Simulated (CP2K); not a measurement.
# CH3BOSe (SMILES BC(O)=[Se]): PM6, part 2 of 2

CP2K 2026.2. Earlier steps stand in the parts before.

### 3 The doublet cation at the same level

Input file calc.inp:

```
&FORCE_EVAL
    METHOD QUICKSTEP
    &DFT
        CHARGE 1
        MULTIPLICITY 2
        LSD T
        # Quickstep
        &QS
            METHOD PM6
            EPS_DEFAULT 1.0E-10
            &SE
                &COULOMB
                    CUTOFF [angstrom] 50
                    RC_RANGE [angstrom] 0
                &END COULOMB
                &EXCHANGE
                    CUTOFF [angstrom] 50
                    RC_RANGE [angstrom] 0
                &END EXCHANGE
            &END SE
        &END QS
        &POISSON
            PERIODIC NONE
            POISSON_SOLVER ANALYTIC
        &END POISSON
        # SCF settings
        &SCF
            SCF_GUESS ATOMIC
            EPS_SCF 1.0E-07
            MAX_SCF 80
            &DIAGONALIZATION
                ALGORITHM STANDARD
            &END DIAGONALIZATION
            &MIXING
                METHOD DIRECT_P_MIXING
                ALPHA 0.4
            &END MIXING
        &END SCF
        # extra output
        &PRINT
            &MOMENTS
                PERIODIC F
                REFERENCE COM
                MAX_MOMENT 1
            &END MOMENTS
            &MO ON
                ENERGIES T
                OCCUPATION_NUMBERS T
                NDIGITS 6
                &EACH
                    QS_SCF 0
                &END EACH
                ADD_LAST NUMERIC
            &END MO
            &HIRSHFELD OFF
            &END HIRSHFELD
        &END PRINT
    &END DFT
    # atoms, cell and kinds
    &SUBSYS
        &CELL
            ABC 19.1 19.2 17.3
            PERIODIC NONE
        &END CELL
        &COORD
            B     -0.268720     0.968100    -0.025430
            C     -0.176150    -0.568710    -0.113970
            O      0.930500    -1.232820     0.259280
            Se    -1.511360    -1.605080    -0.711750
            H     -1.247260     1.501230    -0.359430
            H      0.651520     1.570910     0.377560
            H      1.621470    -0.633620     0.573740
        &END COORD
        &TOPOLOGY
            &CENTER_COORDINATES
            &END CENTER_COORDINATES
        &END TOPOLOGY
    &END SUBSYS
    &PRINT
        &FORCES ON
        &END FORCES
    &END PRINT
&END FORCE_EVAL

&GLOBAL
    PROJECT_NAME calc
    RUN_TYPE ENERGY_FORCE
    PRINT_LEVEL MEDIUM
&END GLOBAL
```

The run is started by

```bash
$ OMP_NUM_THREADS=1 cp2k.psmp calc.inp > calc.out
```

Log:

```text
CP2K| version string:                                       CP2K version 2026.2
 CP2K| Input file name                                                  calc.inp

 GLOBAL| Basis set file name                                           BASIS_SET
 GLOBAL| Potential file name                                           POTENTIAL
 GLOBAL| Coordinate file name                                      __STD_INPUT__
 GLOBAL| Method name                                                        CP2K
 GLOBAL| Project name                                                       calc
 GLOBAL| Run type                                                   ENERGY_FORCE
 GLOBAL| FFT library                                                       FFTW3
 GLOBAL| Diagonalization library                                       ScaLAPACK
 GLOBAL| Global print level                                               MEDIUM
 GLOBAL| Total number of message passing processes                             1
 GLOBAL| Number of threads for this process                                    1
 GLOBAL| CPU model name                                                  UNKNOWN

 CELL| Volume [angstrom^3]:                                          6344.256000
 CELL| Vector a [angstrom]:      19.100     0.000     0.000   |a| =    19.100000
 CELL| Vector b [angstrom]:       0.000    19.200     0.000   |b| =    19.200000
 CELL| Vector c [angstrom]:       0.000     0.000    17.300   |c| =    17.300000
 CELL| Angle (b,c), alpha [degree]:                                    90.000000
 CELL| Angle (a,c), beta  [degree]:                                    90.000000
 CELL| Angle (a,b), gamma [degree]:                                    90.000000
 CELL| Numerically orthorhombic:                                             YES
 CELL| Periodicity                                                          NONE

 GENERATE|  Preliminary Number of Bonds generated:                             0
 GENERATE|  Achieved consistency in connectivity generation.

                                   2008 - 2015

 SEMIEMPIRICAL|                             Coulomb Integral cutoff/taper values
 SEMIEMPIRICAL| Cutoff [a.u.]                                             94.486
 SEMIEMPIRICAL| Taper  [a.u.]                                             94.486
 SEMIEMPIRICAL| Range  [a.u.]                                              0.000

 SEMIEMPIRICAL|                            Exchange Integral cutoff/taper values
 SEMIEMPIRICAL| Cutoff [a.u.]                                             94.486
 SEMIEMPIRICAL| Taper  [a.u.]                                             94.486
 SEMIEMPIRICAL| Range  [a.u.]                                              0.000

 ATOMIC KIND INFORMATION

  1. Atomic kind: B                                     Number of atoms:       1

     Orbital Basis Set                                              Boron_STO-6G

       Number of orbital shell sets:                                           2
       Number of orbital shells:                                               2
       Number of primitive Cartesian functions:                               12
       Number of Cartesian basis functions:                                    4
       Number of spherical basis functions:                                    4
       Norm type:                                                              2

     AE Potential information for                                          Boron
       Gaussian exponent of the core charge distribution:               2.974420
       Electronic configuration (s p d ...):                       2   1   0   0

  2. Atomic kind: C                                     Number of atoms:       1

     Orbital Basis Set                                             Carbon_STO-6G

       Number of orbital shell sets:                                           2
       Number of orbital shells:                                               2
       Number of primitive Cartesian functions:                               12
       Number of Cartesian basis functions:                                    4
       Number of spherical basis functions:                                    4
       Norm type:                                                              2

     AE Potential information for                                         Carbon
       Gaussian exponent of the core charge distribution:               3.373250
       Electronic configuration (s p d ...):                       2   2   0   0

  3. Atomic kind: O                                     Number of atoms:       1

     Orbital Basis Set                                             Oxygen_STO-6G

       Number of orbital shell sets:                                           2
       Number of orbital shells:                                               2
       Number of primitive Cartesian functions:                               12
       Number of Cartesian basis functions:                                    4
       Number of spherical basis functions:                                    4
       Norm type:                                                              2

     AE Potential information for                                         Oxygen
       Gaussian exponent of the core charge distribution:               3.753049
       Electronic configuration (s p d ...):                       2   4   0   0

  4. Atomic kind: Se                                    Number of atoms:       1

     Orbital Basis Set                                           Selenium_STO-6G

[... 101 lines left out ...]
  Step     Update method      Time    Convergence         Total energy    Change
[... 41 lines left out ...]
  *** SCF run converged in    39 steps ***

  Core-core repulsion energy [eV]:                           1082.02083516756147
  Core Hamiltonian energy [eV]:                              -990.10209456643622
  Two-electron integral energy [eV]:                        -1467.08112772255026
  Electronic energy [eV]:                                   -1723.64265842771124

  Total energy [eV]:                                         -641.62182326014988

  Atomic reference energy [eV]:                               649.89118445901727
  Heat of formation [kcal/mol]:                               190.69601457454107

 MO| ALPHA EIGENVALUES AND OCCUPATION NUMBERS
 MO|
 MO|  Index      Eigenvalue [a.u.]        Eigenvalue [eV]             Occupation
 MO|      1              -1.360882             -37.031470               1.000000
 MO|      2              -1.095613             -29.813144               1.000000
 MO|      3              -0.948758             -25.817028               1.000000
[... 7 lines of this table left out ...]
 MO|     11              -0.576045             -15.674977               1.000000
 MO| Sum:                                                              11.000000
 MO| E(Fermi):           -0.576045 a.u.        -15.674977 eV

 MO| BETA EIGENVALUES AND OCCUPATION NUMBERS
 MO|
 MO|  Index      Eigenvalue [a.u.]        Eigenvalue [eV]             Occupation
 MO|      1              -1.379865             -37.548025               1.000000
 MO|      2              -1.084810             -29.519181               1.000000
 MO|      3              -0.918776             -25.001164               1.000000
[... 6 lines of this table left out ...]
 MO|     10              -0.540430             -14.705850               1.000000
 MO| Sum:                                                              10.000000
 MO| E(Fermi):           -0.540430 a.u.        -14.705850 eV

 POPULATION ANALYSIS

 # Atom  Element  Kind  Atomic population (alpha,beta)   Net charge  Spin moment
      1     B        1           1.408739     1.418776     0.172485    -0.010037
      2     C        2           1.838804     2.232487    -0.071291    -0.393683
      3     O        3           3.049688     3.209276    -0.258964    -0.159588
      4     Se       4           3.413676     1.873163     0.713162     1.540513
      5     H        5           0.474830     0.472979     0.052190     0.001851
      6     H        5           0.478806     0.465944     0.055250     0.012862
      7     H        5           0.335457     0.327375     0.337168     0.008082
 # Total charge and spin        11.000000    10.000000     1.000000

 SE_DIPOLE| Dipole type                                             non-periodic
 SE_DIPOLE| Moment [a.u.]          -0.46141587      -0.73325270      -0.23701057
 SE_DIPOLE| Moment [Debye]         -1.17280204      -1.86374227      -0.60242073
 SE_DIPOLE| Derivative [a.u.]       0.00000000       0.00000000       0.00000000

 ENERGY| Total FORCE_EVAL ( QS ) energy [hartree]            -23.579169168405222

 FORCES| Atomic forces [hartree/bohr]
 FORCES|   Atom     x               y               z               |f|
 FORCES|      1 -6.79805523E-03  1.47960126E-02 -1.46245420E-03   1.63485264E-02
 FORCES|      2  1.81966084E-02 -4.01341938E-02  3.82538283E-03   4.42323820E-02
 FORCES|      3 -3.13910505E-02 -2.81007977E-03 -1.23421949E-02   3.38470733E-02
[... 4 lines of this table left out ...]
 FORCES| Sum     1.38777878E-15 -5.55111512E-17 -5.55111512E-17
 FORCES| Total atomic force                                       1.38999745E-15

 MEMORY| Estimated peak process memory [MiB]                                 138

 -------------------------------------------------------------------------------
 ----                             MULTIGRID INFO                            ----
 -------------------------------------------------------------------------------
 total grid count     :          2970              cutoff [a.u.]            1.00

 -------------------------------------------------------------------------------
 -                                                                             -
 -                                T I M I N G                                  -
 -                                                                             -
 -------------------------------------------------------------------------------
 SUBROUTINE                       CALLS  ASD         SELF TIME        TOTAL TIME
                                MAXIMUM       AVERAGE  MAXIMUM  AVERAGE  MAXIMUM
 CP2K                                 1  1.0    0.003    0.003    0.087    0.087
 qs_forces                            1  2.0    0.000    0.000    0.079    0.079
 qs_energies                          1  3.0    0.000    0.000    0.077    0.077
 scf_env_do_scf                       1  4.0    0.000    0.000    0.076    0.076
 scf_env_do_scf_inner_loop           39  5.0    0.002    0.002    0.076    0.076
 qs_scf_new_mos                      39  6.0    0.000    0.000    0.054    0.054
 calculate_dm_sparse                 78  7.0    0.000    0.000    0.030    0.030
 cp_dbcsr_plus_fm_fm_t               78  8.0    0.000    0.000    0.030    0.030
 dbcsr_multiply_generic              78  9.0    0.002    0.002    0.024    0.024
 qs_ks_update_qs_env                 39  6.0    0.000    0.000    0.018    0.018
 rebuild_ks_matrix                   40  6.9    0.000    0.000    0.017    0.017
 build_se_fock_matrix                40  7.9    0.000    0.000    0.017    0.017
 build_fock_matrix_coulomb           40  8.9    0.002    0.002    0.014    0.014
 make_m2s                           156 10.0    0.001    0.001    0.010    0.010
 qs_diis_b_step                      38  7.0    0.001    0.001    0.008    0.008
 -------------------------------------------------------------------------------

 -------------------------------------------------------------------------------
```

Wall time 0.32 s (1 thread of Arm Neoverse V1, shared host).

### 4 Results

What follows sums up all 2 parts.

Level: PM6.

| quantity | value |
| --- | --- |
| singlet CH3BOSe: total energy | -23.87689 Eh |
| singlet CH3BOSe: dipole moment | 3.50 D |
| singlet CH3BOSe: HOMO energy | -8.49 eV |
| singlet CH3BOSe: LUMO energy | -2.36 eV |
| singlet CH3BOSe: HOMO–LUMO gap | 6.13 eV |
| singlet CH3BOSe: heat of formation at this unrelaxed shape | 3.9 kcal/mol |
| singlet CH3BOSe: largest force on an atom | 2.082 eV/Å |
| doublet cation: total energy | -23.57917 Eh |
| doublet cation: HOMO energy (highest over α and β) | -14.71 eV |
| doublet cation: heat of formation at this unrelaxed shape | 190.7 kcal/mol |
| doublet cation: largest force on an atom | 2.275 eV/Å |
| vertical ionisation energy (to the doublet cation) | 8.101 eV |

The vertical ionisation energy comes to 8.10 eV (187 kcal/mol). The largest force (singlet CH3BOSe) is 2.08 eV/Å: the shape isn't a stationary point for this species at this level.
